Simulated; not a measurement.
Task: a single point in a Gaussian basis of CH₈OSi₃, SMILES [SiH3][SiH]1OC[SiH2]1, with the DFT code, driven from Python. Give the script and its output. Use: MP2, def2-TZVP basis, multiplicity 1.

`ch8osi3.xyz`
```text
13

Si   -2.08530    0.28390   -0.39650
Si   -0.15250   -0.70930   -0.76560
O     0.42170   -1.53670    0.54490
C     1.24090   -0.43700    1.23450
Si    1.57790    0.56580   -0.33860
H    -2.41120    1.31930   -1.49880
H    -2.08570    1.08690    0.87720
H    -3.22430   -0.62130   -0.36840
H    -0.05490   -1.52100   -1.95540
H     2.05810   -0.82150    1.77990
H     0.52270    0.06530    1.99450
H     2.90380    0.22640   -0.92540
H     1.30930    2.06460   -0.16750
```

Script `energy_ch8osi3.py`:
```python
import dft as az

geometry = az.Crystal.molecule_from_extxyz("ch8osi3.xyz")

job = (
    geometry.calculation()
    .basis(gaussian="def2-TZVP")
    .correlation("mp2")
)
trace = []
result = job.session().plan().execute(on_event=trace.append)
r = result.report
for event in trace:
    if event["event"] == "mean_field_evaluation" and event["data"]["evaluation"] <= 25:
        print("pass {evaluation:3d}  E = {energy_ev:.6f} eV  gradient {gradient_ev:.1e}".format(**event["data"]))

print("reference energy %16.6f eV" % r["reference_energy_ev"])
print("total energy     %16.6f eV" % r["free_energy_ev"])
print("occupied (up, down):", r["n_occupied"], " virtual:", r["n_virtual"], " frozen:", r["n_frozen"])

print("correlation energy", round(r["free_energy_ev"] - r["reference_energy_ev"], 5), "eV")
cluster = r["correlation"].get("coupled_cluster")
if cluster:
    print("cycles", cluster["cycles"], " T1 diagnostic", round(cluster["t1_diagnostic"], 4), " largest double", round(cluster["largest_double"], 4))
```

```console
$ python energy_ch8osi3.py
pass   1  E = -26777.859202 eV  gradient 3.7e+01
pass   2  E = -26778.168790 eV  gradient 3.7e+01
pass   3  E = -26780.861195 eV  gradient 2.5e+01
pass   4  E = -26782.025183 eV  gradient 5.1e+00
pass   5  E = -26782.126150 eV  gradient 1.1e+00
pass   6  E = -26782.126274 eV  gradient 1.1e+00
pass   7  E = -26782.128640 eV  gradient 1.1e+00
pass   8  E = -26782.133087 eV  gradient 3.3e-01
pass   9  E = -26782.133633 eV  gradient 8.3e-02
pass  10  E = -26782.133685 eV  gradient 4.7e-05
pass  11  E = -26782.133685 eV  gradient 9.1e-03
pass  12  E = -26782.133685 eV  gradient 2.8e-06
pass  13  E = -26782.133685 eV  gradient 1.1e-04
pass  14  E = -26782.133685 eV  gradient 1.2e-06
pass  15  E = -26782.133685 eV  gradient 2.5e-06
reference energy    -26782.133685 eV
total energy        -26802.535548 eV
occupied (up, down): [15, 15]  virtual: [189, 189]  frozen: 17
correlation energy -20.40186 eV
```

Caveats:
- Total energies depend on the basis set; only differences at equal settings carry meaning.
- The geometry is a force-field or estimated start, not a minimum of this method, and the basis set is short of its limit.
- Inner cores stay frozen, so this is valence correlation.
- Early passes use coarser integrals and grids, so their energies can't be compared with the last.
- The whole script took 11 s on 1 thread of Arm Neoverse V2, with other jobs on the host, peak memory 0.57 GiB.

(Lines on the test bed's own set-up are left out of the output.)
